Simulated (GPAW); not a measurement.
# MgB (Pm-3m) in GPAW: further runs

Aim: see how the results for MgB move with the level of theory and the settings. Levels: LDA, PBE. Tasks: relaxation of cell and atoms.

All numbers are computed with GPAW 26.7.0; they aren't measurements. Logs are shortened: lines on timing, memory, paths and dates and some standing lists are left out, and cuts for length are marked. The log counts tension as positive stress, the text compression.

## 1. The structure

It takes space group Pm-3m (No. 221, cubic). Conventional cell: a = 2.895 Å, b = 2.895 Å, c = 2.895 Å, α = 90.00°, β = 90.00°, γ = 90.00°. Mg (site symmetry m-3m) has 8 B at 2.51 Å as nearest neighbours. B (site symmetry m-3m) has 8 Mg at 2.51 Å as nearest neighbours.

The cell was built by a generator and needn't be a form met in nature.

## 2. Relaxation of cell and atoms, LDA

run.py reads:

```python
from ase import Atoms
from ase.filters import FrechetCellFilter
from ase.io import write
from ase.optimize import BFGS
from gpaw import GPAW, PW

atoms = Atoms(['Mg', 'B'],
              cell=[[2.89515, 0.0, 0.0],
                    [0.0, 2.89515, 0.0],
                    [0.0, 0.0, 2.89515]],
              scaled_positions=[[0.0, 0.0, 0.0],
                                [0.5, 0.5, 0.5]],
              pbc=True)

calc = GPAW(mode=PW(800),
            xc='LDA',
            kpts={'size': (9, 9, 9), 'gamma': True},
            occupations={'name': 'fermi-dirac', 'width': 0.05},
            nbands=15,
            convergence={'density': 1e-05, 'energy': 1e-05},
            maxiter=150,
            txt='gpaw.txt')
atoms.calc = calc
opt = BFGS(FrechetCellFilter(atoms), trajectory='relax.traj', logfile='-')
done = opt.run(fmax=0.02, steps=60)
calc.write('gs.gpw')
write('result.traj', atoms)
print('Converged:', done)
print('Cell:', atoms.cell.cellpar().round(4))
print('Volume:', round(atoms.get_volume(), 4))
print(atoms.get_scaled_positions().round(5))
```

Potentials or basis: the program's PAW data sets (release 1.2.1) made for this functional, pw.

Launch:

```bash
OMP_NUM_THREADS=1 python run.py
```

gpaw.txt:

```text
__  _  _
 | _ |_)|_||  |
 |__||  | ||/\| - 26.7.0

Input parameters:
  mode=PW(ecut=800.0),
  convergence={'density': 1e-05, 'energy': 1e-05},
  kpts=MonkhorstPack(size=(9, 9, 9), gamma=True),
  maxiter=150,
  nbands=15,
  occupations=Occupations(name='fermi-dirac', width=0.05),
  xc=XC(name='LDA')

Diagonalizing LCAO Hamiltonian
Converting LCAO to pw mode
   .------.
  /|      |
 * |      |
 | | B    |
 | .------.
 |/      /
 Mg-----*

Atoms  # Å, Bohr magnetons
|   | symbol |        x |        y |        z |    initial magnetic moments |
|---|--------|----------|----------|----------|-----------------------------|
| 0 |     Mg | 0.000000 | 0.000000 | 0.000000 | ( 0.0000,  0.0000,  0.0000) |
| 1 |      B | 1.447575 | 1.447575 | 1.447575 | ( 0.0000,  0.0000,  0.0000) |

Unit cell  # Å
| periodic |        x |        y |        z |  lengths |    angles |
|----------|----------|----------|----------|----------|-----------|
|      yes | 2.895150 | 0.000000 | 0.000000 | 2.895150 | 90.000000 |
|      yes | 0.000000 | 2.895150 | 0.000000 | 2.895150 | 90.000000 |
|      yes | 0.000000 | 0.000000 | 2.895150 | 2.895150 | 90.000000 |

Number of symmetries: 48
Symmetry operations  # r_c * U_cc + t_c -> r_c
|    | kind |            matrix            |
|----|------|------------------------------|
|  0 |  E   |  1, 0, 0,  0, 1, 0,  0, 0, 1 |
|  1 |  σ   |  1, 0, 0,  0, 1, 0,  0, 0,-1 |
|  2 |  σ   |  1, 0, 0,  0, 0, 1,  0, 1, 0 |
|  3 |  C4  |  1, 0, 0,  0, 0, 1,  0,-1, 0 |
|  4 |  C4  |  1, 0, 0,  0, 0,-1,  0, 1, 0 |
|  5 |  σ   |  1, 0, 0,  0, 0,-1,  0,-1, 0 |
|  6 |  σ   |  1, 0, 0,  0,-1, 0,  0, 0, 1 |
|  7 |  C2  |  1, 0, 0,  0,-1, 0,  0, 0,-1 |
|  8 |  σ   |  0, 1, 0,  1, 0, 0,  0, 0, 1 |
|  9 |  C2  |  0, 1, 0,  1, 0, 0,  0, 0,-1 |
| 10 |  C3  |  0, 1, 0,  0, 0, 1,  1, 0, 0 |
| 11 |  S6  |  0, 1, 0,  0, 0, 1, -1, 0, 0 |
| 12 |  S6  |  0, 1, 0,  0, 0,-1,  1, 0, 0 |
| 13 |  C3  |  0, 1, 0,  0, 0,-1, -1, 0, 0 |
| 14 |  C4  |  0, 1, 0, -1, 0, 0,  0, 0, 1 |
| 15 |  S4  |  0, 1, 0, -1, 0, 0,  0, 0,-1 |
| 16 |  C3  |  0, 0, 1,  1, 0, 0,  0, 1, 0 |
| 17 |  S6  |  0, 0, 1,  1, 0, 0,  0,-1, 0 |
| 18 |  σ   |  0, 0, 1,  0, 1, 0,  1, 0, 0 |
| 19 |  C4  |  0, 0, 1,  0, 1, 0, -1, 0, 0 |
| 20 |  C2  |  0, 0, 1,  0,-1, 0,  1, 0, 0 |
| 21 |  S4  |  0, 0, 1,  0,-1, 0, -1, 0, 0 |
[... 209 lines left out ...]
Stress tensor  # eV/Ang^3
|        x |        y |        z |
|----------|----------|----------|
| 0.032416 | 0.000000 | 0.000000 |
| 0.000000 | 0.032416 | 0.000000 |
| 0.000000 | 0.000000 | 0.032416 |

Forces  # eV/Ang
|        x |        y |        z |
|----------|----------|----------|
| -0.00000 |  0.00000 |  0.00000 |  # Mg   0
| -0.00000 | -0.00000 | -0.00000 |  # B    1

Interpolating wave functions to new cell
   .------.
  /|      |
 * |      |
 | |  B   |
 | .------.
 |/      /
 Mg-----*

Atoms  # Å, Bohr magnetons
|   | symbol |         x |        y |        z |    initial magnetic moments |
|---|--------|-----------|----------|----------|-----------------------------|
| 0 |     Mg | -0.000000 | 0.000000 | 0.000000 | ( 0.0000,  0.0000,  0.0000) |
| 1 |      B |  1.443514 | 1.443514 | 1.443514 | ( 0.0000,  0.0000,  0.0000) |

Unit cell  # Å
| periodic |        x |        y |        z |  lengths |    angles |
|----------|----------|----------|----------|----------|-----------|
|      yes | 2.887028 | 0.000000 | 0.000000 | 2.887028 | 90.000000 |
|      yes | 0.000000 | 2.887028 | 0.000000 | 2.887028 | 90.000000 |
|      yes | 0.000000 | 0.000000 | 2.887028 | 2.887028 | 90.000000 |

Number of symmetries: 48
Symmetry operations  # r_c * U_cc + t_c -> r_c
|    | kind |            matrix            |
|----|------|------------------------------|
|  0 |  E   |  1, 0, 0,  0, 1, 0,  0, 0, 1 |
|  1 |  σ   |  1, 0, 0,  0, 1, 0,  0, 0,-1 |
|  2 |  σ   |  1, 0, 0,  0, 0, 1,  0, 1, 0 |
|  3 |  C4  |  1, 0, 0,  0, 0, 1,  0,-1, 0 |
|  4 |  C4  |  1, 0, 0,  0, 0,-1,  0, 1, 0 |
|  5 |  σ   |  1, 0, 0,  0, 0,-1,  0,-1, 0 |
|  6 |  σ   |  1, 0, 0,  0,-1, 0,  0, 0, 1 |
|  7 |  C2  |  1, 0, 0,  0,-1, 0,  0, 0,-1 |
|  8 |  σ   |  0, 1, 0,  1, 0, 0,  0, 0, 1 |
|  9 |  C2  |  0, 1, 0,  1, 0, 0,  0, 0,-1 |
| 10 |  C3  |  0, 1, 0,  0, 0, 1,  1, 0, 0 |
| 11 |  S6  |  0, 1, 0,  0, 0, 1, -1, 0, 0 |
| 12 |  S6  |  0, 1, 0,  0, 0,-1,  1, 0, 0 |
| 13 |  C3  |  0, 1, 0,  0, 0,-1, -1, 0, 0 |
| 14 |  C4  |  0, 1, 0, -1, 0, 0,  0, 0, 1 |
| 15 |  S4  |  0, 1, 0, -1, 0, 0,  0, 0,-1 |
| 16 |  C3  |  0, 0, 1,  1, 0, 0,  0, 1, 0 |
| 17 |  S6  |  0, 0, 1,  1, 0, 0,  0,-1, 0 |
| 18 |  σ   |  0, 0, 1,  0, 1, 0,  1, 0, 0 |
| 19 |  C4  |  0, 0, 1,  0, 1, 0, -1, 0, 0 |
| 20 |  C2  |  0, 0, 1,  0,-1, 0,  1, 0, 0 |
| 21 |  S4  |  0, 0, 1,  0,-1, 0, -1, 0, 0 |
[... 204 lines left out ...]
No gap
No difference between direct/indirect transitions

Stress tensor  # eV/Ang^3
|        x |        y |        z |
|----------|----------|----------|
| 0.028529 | 0.000000 | 0.000000 |
| 0.000000 | 0.028529 | 0.000000 |
| 0.000000 | 0.000000 | 0.028529 |

Forces  # eV/Ang
|       x |        y |       z |
|---------|----------|---------|
| 0.00000 |  0.00000 | 0.00000 |  # Mg   0
| 0.00000 | -0.00000 | 0.00000 |  # B    1

Interpolating wave functions to new cell

           B

       Mg

Atoms  # Å, Bohr magnetons
|   | symbol |        x |         y |         z |    initial magnetic moments |
|---|--------|----------|-----------|-----------|-----------------------------|
| 0 |     Mg | 0.000000 | -0.000000 | -0.000000 | ( 0.0000,  0.0000,  0.0000) |
| 1 |      B | 1.415981 |  1.415981 |  1.415981 | ( 0.0000,  0.0000,  0.0000) |

Unit cell  # Å
| periodic |         x |         y |        z |  lengths |    angles |
|----------|-----------|-----------|----------|----------|-----------|
|      yes |  2.831962 |  0.000000 | 0.000000 | 2.831962 | 90.000000 |
|      yes |  0.000000 |  2.831962 | 0.000000 | 2.831962 | 90.000000 |
|      yes | -0.000000 | -0.000000 | 2.831962 | 2.831962 | 90.000000 |

Number of symmetries: 48
Symmetry operations  # r_c * U_cc + t_c -> r_c
|    | kind |            matrix            |
|----|------|------------------------------|
|  0 |  E   |  1, 0, 0,  0, 1, 0,  0, 0, 1 |
|  1 |  σ   |  1, 0, 0,  0, 1, 0,  0, 0,-1 |
|  2 |  σ   |  1, 0, 0,  0, 0, 1,  0, 1, 0 |
|  3 |  C4  |  1, 0, 0,  0, 0, 1,  0,-1, 0 |
|  4 |  C4  |  1, 0, 0,  0, 0,-1,  0, 1, 0 |
|  5 |  σ   |  1, 0, 0,  0, 0,-1,  0,-1, 0 |
|  6 |  σ   |  1, 0, 0,  0,-1, 0,  0, 0, 1 |
|  7 |  C2  |  1, 0, 0,  0,-1, 0,  0, 0,-1 |
|  8 |  σ   |  0, 1, 0,  1, 0, 0,  0, 0, 1 |
|  9 |  C2  |  0, 1, 0,  1, 0, 0,  0, 0,-1 |
| 10 |  C3  |  0, 1, 0,  0, 0, 1,  1, 0, 0 |
| 11 |  S6  |  0, 1, 0,  0, 0, 1, -1, 0, 0 |
| 12 |  S6  |  0, 1, 0,  0, 0,-1,  1, 0, 0 |
| 13 |  C3  |  0, 1, 0,  0, 0,-1, -1, 0, 0 |
| 14 |  C4  |  0, 1, 0, -1, 0, 0,  0, 0, 1 |
| 15 |  S4  |  0, 1, 0, -1, 0, 0,  0, 0,-1 |
| 16 |  C3  |  0, 0, 1,  1, 0, 0,  0, 1, 0 |
| 17 |  S6  |  0, 0, 1,  1, 0, 0,  0,-1, 0 |
| 18 |  σ   |  0, 0, 1,  0, 1, 0,  1, 0, 0 |
| 19 |  C4  |  0, 0, 1,  0, 1, 0, -1, 0, 0 |
| 20 |  C2  |  0, 0, 1,  0,-1, 0,  1, 0, 0 |
| 21 |  S4  |  0, 0, 1,  0,-1, 0, -1, 0, 0 |
[... 187 lines left out ...]
Eigenvalues  # (at kpt = [0.000, 0.000, 0.000])
| band index |      eig [eV] | occ [0-2] |
|------------|---------------|-----------|
|          0 |       -67.930 |     2.000 |
|          1 |       -35.350 |     2.000 |
|          2 |       -35.350 |     2.000 |
|          3 |       -35.350 |     2.000 |
|          4 |        -4.491 |     2.000 |
|          5 |         9.183 |     0.000 |
|          6 |         9.183 |     0.000 |
|          7 |         9.183 |     0.000 |
|          8 |        13.726 |     0.000 |
|          9 |        13.726 |     0.000 |
|         10 |        16.483 |     0.000 |
|         11 |        25.624 |     0.000 |
|         12 |        25.624 |     0.000 |
|        ... |               |           |
|         14 |        28.475 |     0.000 |

No gap
No difference between direct/indirect transitions

Stress tensor  # eV/Ang^3
|         x |         y |         z |
|-----------|-----------|-----------|
| -0.002853 |  0.000000 |  0.000000 |
|  0.000000 | -0.002853 |  0.000000 |
|  0.000000 |  0.000000 | -0.002853 |

Forces  # eV/Ang
|        x |        y |        z |
|----------|----------|----------|
| -0.00000 |  0.00000 |  0.00000 |  # Mg   0
| -0.00000 | -0.00000 | -0.00000 |  # B    1

Interpolating wave functions to new cell

           B

       Mg

Atoms  # Å, Bohr magnetons
|   | symbol |        x |         y |         z |    initial magnetic moments |
|---|--------|----------|-----------|-----------|-----------------------------|
| 0 |     Mg | 0.000000 | -0.000000 | -0.000000 | ( 0.0000,  0.0000,  0.0000) |
| 1 |      B | 1.418335 |  1.418335 |  1.418335 | ( 0.0000,  0.0000,  0.0000) |

Unit cell  # Å
| periodic |         x |        y |         z |  lengths |    angles |
|----------|-----------|----------|-----------|----------|-----------|
|      yes |  2.836671 | 0.000000 | -0.000000 | 2.836671 | 90.000000 |
|      yes | -0.000000 | 2.836671 |  0.000000 | 2.836671 | 90.000000 |
|      yes | -0.000000 | 0.000000 |  2.836671 | 2.836671 | 90.000000 |

Number of symmetries: 48
Symmetry operations  # r_c * U_cc + t_c -> r_c
|    | kind |            matrix            |
|----|------|------------------------------|
|  0 |  E   |  1, 0, 0,  0, 1, 0,  0, 0, 1 |
|  1 |  σ   |  1, 0, 0,  0, 1, 0,  0, 0,-1 |
|  2 |  σ   |  1, 0, 0,  0, 0, 1,  0, 1, 0 |
|  3 |  C4  |  1, 0, 0,  0, 0, 1,  0,-1, 0 |
|  4 |  C4  |  1, 0, 0,  0, 0,-1,  0, 1, 0 |
|  5 |  σ   |  1, 0, 0,  0, 0,-1,  0,-1, 0 |
|  6 |  σ   |  1, 0, 0,  0,-1, 0,  0, 0, 1 |
|  7 |  C2  |  1, 0, 0,  0,-1, 0,  0, 0,-1 |
|  8 |  σ   |  0, 1, 0,  1, 0, 0,  0, 0, 1 |
|  9 |  C2  |  0, 1, 0,  1, 0, 0,  0, 0,-1 |
| 10 |  C3  |  0, 1, 0,  0, 0, 1,  1, 0, 0 |
| 11 |  S6  |  0, 1, 0,  0, 0, 1, -1, 0, 0 |
| 12 |  S6  |  0, 1, 0,  0, 0,-1,  1, 0, 0 |
| 13 |  C3  |  0, 1, 0,  0, 0,-1, -1, 0, 0 |
| 14 |  C4  |  0, 1, 0, -1, 0, 0,  0, 0, 1 |
| 15 |  S4  |  0, 1, 0, -1, 0, 0,  0, 0,-1 |
| 16 |  C3  |  0, 0, 1,  1, 0, 0,  0, 1, 0 |
| 17 |  S6  |  0, 0, 1,  1, 0, 0,  0,-1, 0 |
| 18 |  σ   |  0, 0, 1,  0, 1, 0,  1, 0, 0 |
| 19 |  C4  |  0, 0, 1,  0, 1, 0, -1, 0, 0 |
| 20 |  C2  |  0, 0, 1,  0,-1, 0,  1, 0, 0 |
| 21 |  S4  |  0, 0, 1,  0,-1, 0, -1, 0, 0 |
[... 204 lines left out ...]
No gap
No difference between direct/indirect transitions

Stress tensor  # eV/Ang^3
|        x |        y |        z |
|----------|----------|----------|
| 0.000187 | 0.000000 | 0.000000 |
| 0.000000 | 0.000187 | 0.000000 |
| 0.000000 | 0.000000 | 0.000187 |

Forces  # eV/Ang
|       x |       y |       z |
|---------|---------|---------|
| 0.00000 | 0.00000 | 0.00000 |  # Mg   0
| 0.00000 | 0.00000 | 0.00000 |  # B    1

# Writing to gs.gpw (mode='')
```

Wall time 23 s (1 thread of Arm Neoverse V2, shared host); peak memory 0.18 GiB.

Results:

| Item | Value |
| --- | --- |
| Free energy | -7.7536 eV |
| Relaxed volume | 11.41 Å³/atom |
| Relaxed cell | a = 2.837 Å, b = 2.837 Å, c = 2.837 Å, α = 90.00°, β = 90.00°, γ = 90.00° |
| Space group after relaxing (to 0.05 Å) | Pm-3m (No. 221) |
| Energy gained by relaxing | 11.7 meV/atom |
| Ionic steps | 4 |
| Pressure after relaxing | 0.0 GPa |
| Band gap on the k mesh | none (metal or under the smearing width) |

The path:
```
step  energy change (eV)  largest force (eV/Å)  pressure (GPa)  volume (Å³)
   1              0.0000                0.0000           -5.19        24.27
   2             -0.0060                0.0000           -4.57        24.06
   3             -0.0231                0.0000            0.46        22.71
   4             -0.0234                0.0000           -0.03        22.83
```

Final structure:
```
CELL_PARAMETERS angstrom
2.83667 0.00000 0.00000
0.00000 2.83667 0.00000
0.00000 0.00000 2.83667
ATOMIC_POSITIONS crystal
Mg 0.00000 0.00000 0.00000
B 0.50000 0.50000 0.50000
```

Caveat: the real-space grid changes only in steps as the cell moves.

## 3. Relaxation of cell and atoms, PBE

Changes to run.py since step 2:

```diff
@@ -15,3 +15,3 @@
 calc = GPAW(mode=PW(800),
-            xc='LDA',
+            xc='PBE',
             kpts={'size': (9, 9, 9), 'gamma': True},
```

Potentials or basis: GPAW PAW data sets (gpaw-data 1.2.1), pw.

Launch:

```bash
OMP_NUM_THREADS=1 python run.py
```

Wall time 7.4 s (1 thread of Arm Neoverse V2, shared host); peak memory 0.15 GiB.

Results (log left out):

```yaml
Free_energy: -6.7286 eV
Pressure_after_relaxing: -0.1 GPa
Band_gap_on_the_k_mesh: none (metal or under the smearing width)
```

Final structure:
```
CELL_PARAMETERS angstrom
2.89515 0.00000 0.00000
0.00000 2.89515 0.00000
0.00000 0.00000 2.89515
ATOMIC_POSITIONS crystal
Mg 0.00000 0.00000 0.00000
B 0.50000 0.50000 0.50000
```

Levels at points of the mesh, in eV from the Fermi level:
| k point | band 3 | band 4 | band 5 | band 6 | band 7 | band 8 | band 9 | band 10 |
| --- | --- | --- | --- | --- | --- | --- | --- | --- |
| (0.00, 0.00, 0.00) | -42.19 | -42.19 | -10.89 | 2.37 | 2.37 | 2.37 | 6.90 | 6.90 |

Caveat: the relaxation stopped at its first step, so nothing moved; the real-space grid changes only in steps as the cell moves.
